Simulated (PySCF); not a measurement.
# C₂H₄Al₂Cl₂: core binding energies at several levels of theory

Aim: compute the core binding energies of C₂H₄Al₂Cl₂ (`C#[C][AlH-]1[Cl+][AlH2-][Cl+]1`) at several levels, and see how far they spread and what each costs.

Computed with PySCF 2.14.0, with density-fitted response routines of our own, on a single molecule in the gas phase. Atoms are numbered from 0 throughout.

**1. Starting geometry**

10 atoms, charge 0, multiplicity 1; geometry from: PBE0-D3(BJ)/def2-SVP.

Bonds of the start (Å): C0–C1 1.22, C1–Al2 1.90, Al2–Cl3 2.31, Cl3–Al4 2.32, Al4–Cl5 2.32, Cl5–Al2 2.31, C0–H6 1.08, Al2–H7 1.57, Al4–H8 1.58, Al4–H9 1.58.

**2. Core-electron binding energies: SCAN, X2C**

The job: settings as JSON, then the geometry in Å.

```
{"job": {"kind": "xps"}, "charge": 0, "multiplicity": 1}
C      3.095361    -0.362375     0.255216
C      2.040099     0.216033     0.051621
Al     0.399965     1.126357    -0.266586
Cl    -0.718917     0.000557    -1.939333
Al    -2.251811    -0.787582    -0.389091
Cl    -1.137727     0.376442     1.278489
H      4.026168    -0.871527     0.435210
H      0.217497     2.672310    -0.472037
H     -1.993891    -2.327645    -0.174885
H     -3.627578    -0.063959    -0.652419
```

Method: delta-SCF UKS SCAN, pcX-2 on the ionised atom, pcseg-1 elsewhere, spin-free X2C.

Command:

```
$ OMP_NUM_THREADS=1 python probes_run.py task.json out
```

The driver reads the jobs from task.json and runs them one after another.

What it wrote:

```text
ground state, core basis on atom 0 (C), 151 functions
  cycle   1  E = -1487.21913971  |g| = 5.10e-01
  cycle   2  E = -1487.17017604  |g| = 6.36e-01
  cycle   3  E = -1487.28061057  |g| = 2.25e-01
  cycle   4  E = -1487.29337684  |g| = 6.98e-02
  cycle   5  E = -1487.29473152  |g| = 9.90e-03
  cycle   6  E = -1487.29476434  |g| = 2.92e-03
  cycle   7  E = -1487.29476893  |g| = 9.10e-04
  cycle   8  E = -1487.29476725  |g| = 1.42e-04
  E(ground) = -1487.37020727 Eh
hole in C 1s of atom 0
  cycle   1  E = -1476.03469541  |g| = 1.50e+00
  cycle   2  E = -1471.24979406  |g| = 2.52e+00
  cycle   3  E = -1475.62872001  |g| = 1.05e+00
  cycle   4  E = -1476.49376402  |g| = 4.90e-01
  cycle   5  E = -1476.51208342  |g| = 4.63e-01
  cycle   6  E = -1476.61114403  |g| = 5.21e-02
  cycle   7  E = -1476.61334590  |g| = 2.05e-02
  cycle   8  E = -1476.61388090  |g| = 9.70e-03
  cycle   9  E = -1476.61412052  |g| = 6.17e-03
  cycle  10  E = -1476.61423400  |g| = 3.65e-03
  cycle  11  E = -1476.61426557  |g| = 1.88e-03
  cycle  12  E = -1476.61426800  |g| = 7.40e-04
  cycle  13  E = -1476.61426982  |g| = 2.46e-04
  E(ion) = -1476.68826432 Eh   <S^2> = 0.8662   hole on atom = 1.000   binding energy = 290.670 eV
ground state, core basis on atom 1 (C), 151 functions
  cycle   1  E = -1487.29551760  |g| = 6.62e-02
  cycle   2  E = -1487.29315442  |g| = 9.99e-02
  cycle   3  E = -1487.29513008  |g| = 5.03e-02
  cycle   4  E = -1487.29582629  |g| = 4.75e-03
  cycle   5  E = -1487.29583337  |g| = 6.38e-04
  cycle   6  E = -1487.29583407  |g| = 1.23e-04
  E(ground) = -1487.37128676 Eh
hole in C 1s of atom 1
  cycle   1  E = -1476.05883967  |g| = 1.50e+00
  cycle   2  E = -1470.26897681  |g| = 2.56e+00
  cycle   3  E = -1470.11412146  |g| = 2.29e+00
  cycle   4  E = -1476.41129598  |g| = 5.97e-01
  cycle   5  E = -1476.20778555  |g| = 9.44e-01
  cycle   6  E = -1476.63140015  |g| = 6.82e-02
  cycle   7  E = -1476.63405152  |g| = 3.19e-02
  cycle   8  E = -1476.63493314  |g| = 1.32e-02
  cycle   9  E = -1476.63532105  |g| = 8.65e-03
  cycle  10  E = -1476.63556989  |g| = 5.72e-03
  cycle  11  E = -1476.63563540  |g| = 2.51e-03
  cycle  12  E = -1476.63564389  |g| = 7.40e-04
  cycle  13  E = -1476.63564552  |g| = 2.82e-04
  E(ion) = -1476.70953138 Eh   <S^2> = 0.8640   hole on atom = 1.000   binding energy = 290.121 eV
ground state, core basis on atom 2 (Al), 162 functions
  cycle   1  E = -1487.36389106  |g| = 2.42e-01
  cycle   2  E = -1487.36230794  |g| = 9.12e-02
  cycle   3  E = -1487.35347274  |g| = 1.97e-01
  cycle   4  E = -1487.36425123  |g| = 2.12e-02
  cycle   5  E = -1487.36433734  |g| = 2.53e-03
  cycle   6  E = -1487.36434106  |g| = 3.90e-04
  E(ground) = -1487.40255726 Eh
hole in Al 1s of atom 2
  cycle   1  E = -1428.72608807  |g| = 3.97e+00
  cycle   2  E = -1427.17726642  |g| = 2.45e+00
  cycle   3  E = -1425.08267806  |g| = 1.93e+00
  cycle   4  E = -1429.51419601  |g| = 6.19e-01
  cycle   5  E = -1429.58032760  |g| = 5.20e-01
  cycle   6  E = -1429.72872097  |g| = 1.20e-01
  cycle   7  E = -1429.73703269  |g| = 3.85e-02
  cycle   8  E = -1429.73797240  |g| = 1.39e-02
  cycle   9  E = -1429.73810782  |g| = 3.57e-03
  cycle  10  E = -1429.73811521  |g| = 1.28e-03
  cycle  11  E = -1429.73811637  |g| = 2.53e-04
  E(ion) = -1429.77807763 Eh   <S^2> = 0.7519   hole on atom = 1.000   binding energy = 1568.042 eV
hole in Al 2p of atom 2
  cycle   1  E = -1484.07473582  |g| = 1.09e+00
  cycle   2  E = -1483.63994269  |g| = 1.23e+00
  cycle   3  E = -1484.04348128  |g| = 7.37e-01
  cycle   4  E = -1484.33424212  |g| = 2.36e-01
  cycle   5  E = -1484.35872371  |g| = 9.35e-02
  cycle   6  E = -1484.36348420  |g| = 1.83e-02
  cycle   7  E = -1484.36369026  |g| = 5.49e-03
  cycle   8  E = -1484.36370769  |g| = 2.18e-03
  cycle   9  E = -1484.36371067  |g| = 5.15e-04
  cycle  10  E = -1484.36371259  |g| = 2.27e-04
  E(ion) = -1484.40858282 Eh   <S^2> = 0.7521   hole on atom = 1.004   binding energy = 81.470 eV
  2p3/2 = 81.521 eV   2p1/2 = 82.018 eV
ground state, core basis on atom 3 (Cl), 162 functions
  cycle   1  E = -1487.47900523  |g| = 4.83e-01
  cycle   2  E = -1487.47909067  |g| = 3.99e-02
  cycle   3  E = -1487.47853675  |g| = 5.44e-02
  cycle   4  E = -1487.47908860  |g| = 3.10e-02
  cycle   5  E = -1487.47934621  |g| = 5.59e-03
  cycle   6  E = -1487.47935502  |g| = 6.09e-04
  cycle   7  E = -1487.47935674  |g| = 1.48e-04
  E(ground) = -1487.53641347 Eh
hole in Cl 1s of atom 3
  cycle   1  E = -1382.24178520  |g| = 5.47e+00
  cycle   2  E = -1382.52143495  |g| = 2.23e+00
  cycle   3  E = -1382.99488783  |g| = 9.56e-01
  cycle   4  E = -1383.24531591  |g| = 6.35e-01
  cycle   5  E = -1383.42265729  |g| = 3.55e-01
  cycle   6  E = -1383.49351812  |g| = 4.05e-02
  cycle   7  E = -1383.49413961  |g| = 2.28e-02
  cycle   8  E = -1383.49446501  |g| = 4.16e-03
  cycle   9  E = -1383.49447522  |g| = 1.02e-03
  cycle  10  E = -1383.49447614  |g| = 3.23e-04
  E(ion) = -1383.56050839 Eh   <S^2> = 0.7519   hole on atom = 1.000   binding energy = 2829.328 eV
hole in Cl 2p of atom 3
  cycle   1  E = -1479.38167513  |g| = 1.71e+00
  cycle   2  E = -1479.29010717  |g| = 1.31e+00
  cycle   3  E = -1479.74127459  |g| = 4.24e-01
  cycle   4  E = -1479.76409646  |g| = 3.90e-01
  cycle   5  E = -1479.84731985  |g| = 1.04e-01
  cycle   6  E = -1479.85345655  |g| = 2.38e-02
  cycle   7  E = -1479.85378539  |g| = 4.42e-03
  cycle   8  E = -1479.85379554  |g| = 1.34e-03
  cycle   9  E = -1479.85379386  |g| = 3.85e-04
  E(ion) = -1479.92072943 Eh   <S^2> = 0.7517   hole on atom = 1.001   binding energy = 207.233 eV
  2p3/2 = 206.700 eV   2p1/2 = 208.354 eV
ground state, core basis on atom 4 (Al), 162 functions
  cycle   1  E = -1487.36199397  |g| = 2.43e-01
  cycle   2  E = -1487.36210859  |g| = 4.62e-02
  cycle   3  E = -1487.36211604  |g| = 3.33e-02
  cycle   4  E = -1487.36221483  |g| = 1.98e-02
  cycle   5  E = -1487.36231844  |g| = 3.48e-03
  cycle   6  E = -1487.36232127  |g| = 1.80e-04
  E(ground) = -1487.40043199 Eh
hole in Al 1s of atom 4
  cycle   1  E = -1428.73207902  |g| = 3.97e+00
  cycle   2  E = -1424.21767499  |g| = 2.72e+00
  cycle   3  E = -1400.75601488  |g| = 5.38e+00
  cycle   4  E = -1420.82038837  |g| = 2.49e+00
  cycle   5  E = -1429.54311277  |g| = 5.20e-01
  cycle   6  E = -1429.65076750  |g| = 3.36e-01
  cycle   7  E = -1429.70818465  |g| = 2.21e-01
  cycle   8  E = -1429.72798501  |g| = 1.45e-01
  cycle   9  E = -1429.73945304  |g| = 3.16e-02
  cycle  10  E = -1429.74008766  |g| = 6.74e-03
  cycle  11  E = -1429.74010917  |g| = 3.30e-03
  cycle  12  E = -1429.74011561  |g| = 6.30e-04
  cycle  13  E = -1429.74011519  |g| = 1.91e-04
  E(ion) = -1429.77969334 Eh   <S^2> = 0.7521   hole on atom = 1.000   binding energy = 1567.940 eV
hole in Al 2p of atom 4
  cycle   1  E = -1484.08032624  |g| = 1.08e+00
  cycle   2  E = -1479.48593833  |g| = 1.93e+00
  cycle   3  E = -1477.65576492  |g| = 2.37e+00
  cycle   4  E = -1484.23602050  |g| = 4.17e-01
  cycle   5  E = -1484.32200049  |g| = 2.25e-01
  cycle   6  E = -1484.34115523  |g| = 1.92e-01
  cycle   7  E = -1484.35137426  |g| = 1.43e-01
  cycle   8  E = -1484.36366723  |g| = 2.62e-02
  cycle   9  E = -1484.36408914  |g| = 4.95e-03
  cycle  10  E = -1484.36410557  |g| = 2.21e-03
  cycle  11  E = -1484.36410951  |g| = 7.66e-04
  cycle  12  E = -1484.36410904  |g| = 2.74e-04
  E(ion) = -1484.40843692 Eh   <S^2> = 0.7524   hole on atom = 1.004   binding energy = 81.416 eV
  2p3/2 = 81.483 eV   2p1/2 = 81.991 eV
```

Run time: 43 s. Hardware: 1 thread of Arm Neoverse V1, shared host; peak memory 0.55 GiB.

The holes in one table. −ε is the ground-state orbital energy:

| hole | stands for | environment | ΔSCF (eV; 2p as the shell's mean) | −ε (eV) | ⟨S²⟩ |
| --- | --- | --- | --- | --- | --- |
| C1s on C0 | C0 | terminal alkyne carbon | 290.67 (doubtful) | 274.0 | 0.866 |
| C1s on C1 | C1 | alkyne carbon | 290.12 (doubtful) | 273.4 | 0.864 |
| Al1s on Al2 | Al2 | aluminium bonded to C, 2 Cl, H, in a 4-membered ring | 1568.04 | 1519.5 | 0.752 |
| Al2p on Al2 | Al2 | aluminium bonded to C, 2 Cl, H, in a 4-membered ring | 81.69 | 72.0 | 0.752 |
| Cl1s on Cl3 | Cl3, Cl5 | chlorine bonded to 2 Al, in a 4-membered ring | 2829.33 | 2764.6 | 0.752 |
| Cl2p on Cl3 | Cl3, Cl5 | chlorine bonded to 2 Al, in a 4-membered ring | 207.25 | 194.5 | 0.752 |
| Al1s on Al4 | Al4 | aluminium bonded to 2 Cl, 2 H, in a 4-membered ring | 1567.94 | 1519.3 | 0.752 |
| Al2p on Al4 | Al4 | aluminium bonded to 2 Cl, 2 H, in a 4-membered ring | 81.65 | 71.8 | 0.752 |

Each hole run stands for the others of its class of like atoms.

Doubtful: the ion did not converge, its hole moved, or its ⟨S²⟩ is well above 0.75.

With the spin-orbit splitting: Al2 2p3/2 81.52, 2p1/2 82.02 eV; Cl3 2p3/2 206.70, 2p1/2 208.35 eV; Al4 2p3/2 81.48, 2p1/2 81.99 eV. The table gives each 2p level as the mean over the whole 2p shell (two parts 2p3/2, one part 2p1/2), which differs a little from the single hole in the log.

**3. Core holes by ΔSCF: B3LYP, X2C**

Same as in step 2 but for these lines:

```diff
@@ -1,2 +1,2 @@
-{"job": {"kind": "xps"}, "charge": 0, "multiplicity": 1}
+{"job": {"kind": "xps", "xc": "B3LYP"}, "charge": 0, "multiplicity": 1}
 C      3.095361    -0.362375     0.255216
```

With the program's defaults for keys left out, this is: delta-SCF UKS B3LYP, pcX-2 on the ionised atom, pcseg-1 elsewhere, spin-free X2C.

What it wrote:

```text
ground state, core basis on atom 0 (C), 151 functions
  cycle   1  E = -1487.29277632  |g| = 4.60e-01
  cycle   2  E = -1487.28155470  |g| = 5.00e-01
  cycle   3  E = -1487.35167778  |g| = 1.20e-01
  cycle   4  E = -1487.35462448  |g| = 5.87e-02
  cycle   5  E = -1487.35552458  |g| = 7.08e-03
  cycle   6  E = -1487.35553903  |g| = 2.21e-03
  cycle   7  E = -1487.35554240  |g| = 1.45e-04
  E(ground) = -1487.35553886 Eh
hole in C 1s of atom 0
  cycle   1  E = -1476.09976190  |g| = 1.51e+00
  cycle   2  E = -1472.76260060  |g| = 2.46e+00
  cycle   3  E = -1476.40579979  |g| = 5.97e-01
  cycle   4  E = -1476.44046144  |g| = 7.01e-01
  cycle   5  E = -1476.65983126  |g| = 1.43e-01
  cycle   6  E = -1476.66835778  |g| = 2.82e-02
  cycle   7  E = -1476.66889414  |g| = 9.09e-03
  cycle   8  E = -1476.66900401  |g| = 3.83e-03
  cycle   9  E = -1476.66905144  |g| = 2.11e-03
  cycle  10  E = -1476.66907101  |g| = 9.28e-04
  cycle  11  E = -1476.66907174  |g| = 2.33e-04
  E(ion) = -1476.66907686 Eh   <S^2> = 0.7881   hole on atom = 1.000   binding energy = 290.793 eV
ground state, core basis on atom 1 (C), 151 functions
  cycle   1  E = -1487.35633457  |g| = 4.59e-02
  cycle   2  E = -1487.35575835  |g| = 5.22e-02
  cycle   3  E = -1487.35618368  |g| = 3.28e-02
  cycle   4  E = -1487.35646094  |g| = 3.38e-03
  cycle   5  E = -1487.35646158  |g| = 1.49e-04
  E(ground) = -1487.35652636 Eh
hole in C 1s of atom 1
  cycle   1  E = -1476.12491925  |g| = 1.51e+00
  cycle   2  E = -1473.86557575  |g| = 2.12e+00
  cycle   3  E = -1476.52336742  |g| = 4.70e-01
  cycle   4  E = -1476.65931455  |g| = 2.58e-01
  cycle   5  E = -1476.67464476  |g| = 1.76e-01
  cycle   6  E = -1476.68912136  |g| = 3.73e-02
  cycle   7  E = -1476.68991236  |g| = 6.33e-03
  cycle   8  E = -1476.68998700  |g| = 3.24e-03
  cycle   9  E = -1476.69003165  |g| = 1.52e-03
  cycle  10  E = -1476.69004294  |g| = 4.67e-04
  E(ion) = -1476.69010274 Eh   <S^2> = 0.7868   hole on atom = 1.000   binding energy = 290.248 eV
ground state, core basis on atom 2 (Al), 162 functions
  cycle   1  E = -1487.39746044  |g| = 1.39e-01
  cycle   2  E = -1487.39752600  |g| = 3.63e-02
  cycle   3  E = -1487.39758039  |g| = 2.44e-02
  cycle   4  E = -1487.39766365  |g| = 1.25e-02
  cycle   5  E = -1487.39770009  |g| = 1.95e-03
  cycle   6  E = -1487.39770052  |g| = 1.05e-04
  E(ground) = -1487.39766858 Eh
hole in Al 1s of atom 2
  cycle   1  E = -1428.79000046  |g| = 4.02e+00
  cycle   2  E = -1428.74042228  |g| = 2.10e+00
  cycle   3  E = -1429.08513305  |g| = 1.10e+00
  cycle   4  E = -1429.62069241  |g| = 6.02e-01
  cycle   5  E = -1429.79222540  |g| = 1.99e-01
  cycle   6  E = -1429.81429673  |g| = 2.64e-02
  cycle   7  E = -1429.81467019  |g| = 4.32e-03
  cycle   8  E = -1429.81468462  |g| = 1.32e-03
  cycle   9  E = -1429.81468482  |g| = 2.76e-04
  E(ion) = -1429.81463704 Eh   <S^2> = 0.7517   hole on atom = 1.000   binding energy = 1566.914 eV
hole in Al 2p of atom 2
  cycle   1  E = -1484.11684179  |g| = 1.09e+00
  cycle   2  E = -1483.89550507  |g| = 1.08e+00
  cycle   3  E = -1484.22218822  |g| = 5.70e-01
  cycle   4  E = -1484.38859172  |g| = 1.70e-01
  cycle   5  E = -1484.40143014  |g| = 5.96e-02
  cycle   6  E = -1484.40341090  |g| = 7.30e-03
  cycle   7  E = -1484.40344394  |g| = 1.68e-03
  cycle   8  E = -1484.40344728  |g| = 5.42e-04
  cycle   9  E = -1484.40344611  |g| = 2.05e-04
  E(ion) = -1484.40340362 Eh   <S^2> = 0.7517   hole on atom = 1.004   binding energy = 81.478 eV
  2p3/2 = 81.438 eV   2p1/2 = 81.879 eV
ground state, core basis on atom 3 (Cl), 162 functions
  cycle   1  E = -1487.53746132  |g| = 2.60e-01
  cycle   2  E = -1487.53757797  |g| = 3.77e-02
  cycle   3  E = -1487.53744114  |g| = 3.51e-02
  cycle   4  E = -1487.53762471  |g| = 2.13e-02
  cycle   5  E = -1487.53774165  |g| = 2.68e-03
  cycle   6  E = -1487.53774079  |g| = 2.68e-04
  E(ground) = -1487.53771653 Eh
hole in Cl 1s of atom 3
  cycle   1  E = -1382.39667358  |g| = 5.52e+00
  cycle   2  E = -1382.97931615  |g| = 2.10e+00
  cycle   3  E = -1383.46879283  |g| = 6.53e-01
  cycle   4  E = -1383.55260857  |g| = 4.20e-01
  cycle   5  E = -1383.63637731  |g| = 1.81e-01
  cycle   6  E = -1383.65293917  |g| = 2.03e-02
  cycle   7  E = -1383.65316821  |g| = 6.57e-03
  cycle   8  E = -1383.65319360  |g| = 4.95e-04
  cycle   9  E = -1383.65319419  |g| = 1.46e-04
  E(ion) = -1383.65317203 Eh   <S^2> = 0.7512   hole on atom = 1.000   binding energy = 2826.842 eV
hole in Cl 2p of atom 3
  cycle   1  E = -1479.46671242  |g| = 1.67e+00
  cycle   2  E = -1479.56167626  |g| = 1.18e+00
  cycle   3  E = -1479.90378542  |g| = 2.37e-01
  cycle   4  E = -1479.90337236  |g| = 2.45e-01
  cycle   5  E = -1479.93509868  |g| = 5.02e-02
  cycle   6  E = -1479.93647139  |g| = 9.93e-03
  cycle   7  E = -1479.93652710  |g| = 6.80e-04
  cycle   8  E = -1479.93652737  |g| = 2.84e-04
  E(ion) = -1479.93653036 Eh   <S^2> = 0.7514   hole on atom = 1.001   binding energy = 206.839 eV
  2p3/2 = 206.341 eV   2p1/2 = 207.990 eV
ground state, core basis on atom 4 (Al), 162 functions
  cycle   1  E = -1487.39584248  |g| = 1.39e-01
  cycle   2  E = -1487.39593630  |g| = 3.52e-02
  cycle   3  E = -1487.39600838  |g| = 2.03e-02
  cycle   4  E = -1487.39608207  |g| = 6.01e-03
  cycle   5  E = -1487.39609017  |g| = 2.41e-03
  cycle   6  E = -1487.39609179  |g| = 1.07e-04
  E(ground) = -1487.39612549 Eh
hole in Al 1s of atom 4
  cycle   1  E = -1428.79535186  |g| = 4.02e+00
  cycle   2  E = -1424.36007102  |g| = 2.72e+00
  cycle   3  E = -1403.26221608  |g| = 4.96e+00
  cycle   4  E = -1421.67193258  |g| = 2.39e+00
  cycle   5  E = -1429.65043117  |g| = 4.87e-01
  cycle   6  E = -1429.74604958  |g| = 3.08e-01
  cycle   7  E = -1429.79429529  |g| = 1.82e-01
  cycle   8  E = -1429.81023524  |g| = 1.02e-01
  cycle   9  E = -1429.81612394  |g| = 2.61e-02
  cycle  10  E = -1429.81657604  |g| = 4.99e-03
  cycle  11  E = -1429.81658997  |g| = 1.83e-03
  cycle  12  E = -1429.81659153  |g| = 2.53e-04
  E(ion) = -1429.81658545 Eh   <S^2> = 0.7518   hole on atom = 1.000   binding energy = 1566.819 eV
hole in Al 2p of atom 4
  cycle   1  E = -1484.12212767  |g| = 1.09e+00
  cycle   2  E = -1483.16509203  |g| = 1.37e+00
  cycle   3  E = -1484.24498829  |g| = 4.61e-01
  cycle   4  E = -1484.39993537  |g| = 7.10e-02
  cycle   5  E = -1484.39868476  |g| = 9.76e-02
  cycle   6  E = -1484.40310867  |g| = 3.66e-02
  cycle   7  E = -1484.40382973  |g| = 4.55e-03
  cycle   8  E = -1484.40384087  |g| = 1.53e-03
  cycle   9  E = -1484.40384392  |g| = 2.58e-04
  E(ion) = -1484.40384669 Eh   <S^2> = 0.7521   hole on atom = 1.004   binding energy = 81.424 eV
  2p3/2 = 81.393 eV   2p1/2 = 81.838 eV
```

Wall time 68 s (1 thread of Arm Neoverse V1, shared host); peak memory 0.71 GiB.

Binding energies by hole, beside the orbital energy of the ground state; the difference holds orbital relaxation and, for a density functional, its self-interaction error:

| hole | stands for | environment | ΔSCF (eV; 2p as the shell's mean) | −ε (eV) | ⟨S²⟩ |
| --- | --- | --- | --- | --- | --- |
| C1s on C0 | C0 | terminal alkyne carbon | 290.79 | 277.4 | 0.788 |
| C1s on C1 | C1 | alkyne carbon | 290.25 | 276.7 | 0.787 |
| Al1s on Al2 | Al2 | aluminium bonded to C, 2 Cl, H, in a 4-membered ring | 1566.91 | 1528.6 | 0.752 |
| Al2p on Al2 | Al2 | aluminium bonded to C, 2 Cl, H, in a 4-membered ring | 81.58 | 74.1 | 0.752 |
| Cl1s on Cl3 | Cl3, Cl5 | chlorine bonded to 2 Al, in a 4-membered ring | 2826.84 | 2772.9 | 0.751 |
| Cl2p on Cl3 | Cl3, Cl5 | chlorine bonded to 2 Al, in a 4-membered ring | 206.89 | 197.1 | 0.751 |
| Al1s on Al4 | Al4 | aluminium bonded to 2 Cl, 2 H, in a 4-membered ring | 1566.82 | 1528.4 | 0.752 |
| Al2p on Al4 | Al4 | aluminium bonded to 2 Cl, 2 H, in a 4-membered ring | 81.54 | 73.9 | 0.752 |

Each hole run stands for the others of its class of like atoms.

With the spin-orbit splitting: Al2 2p3/2 81.44, 2p1/2 81.88 eV; Cl3 2p3/2 206.34, 2p1/2 207.99 eV; Al4 2p3/2 81.39, 2p1/2 81.84 eV. The table gives each 2p level as the mean over the whole 2p shell (two parts 2p3/2, one part 2p1/2), which differs a little from the single hole in the log.

[end of part 1 of 4]
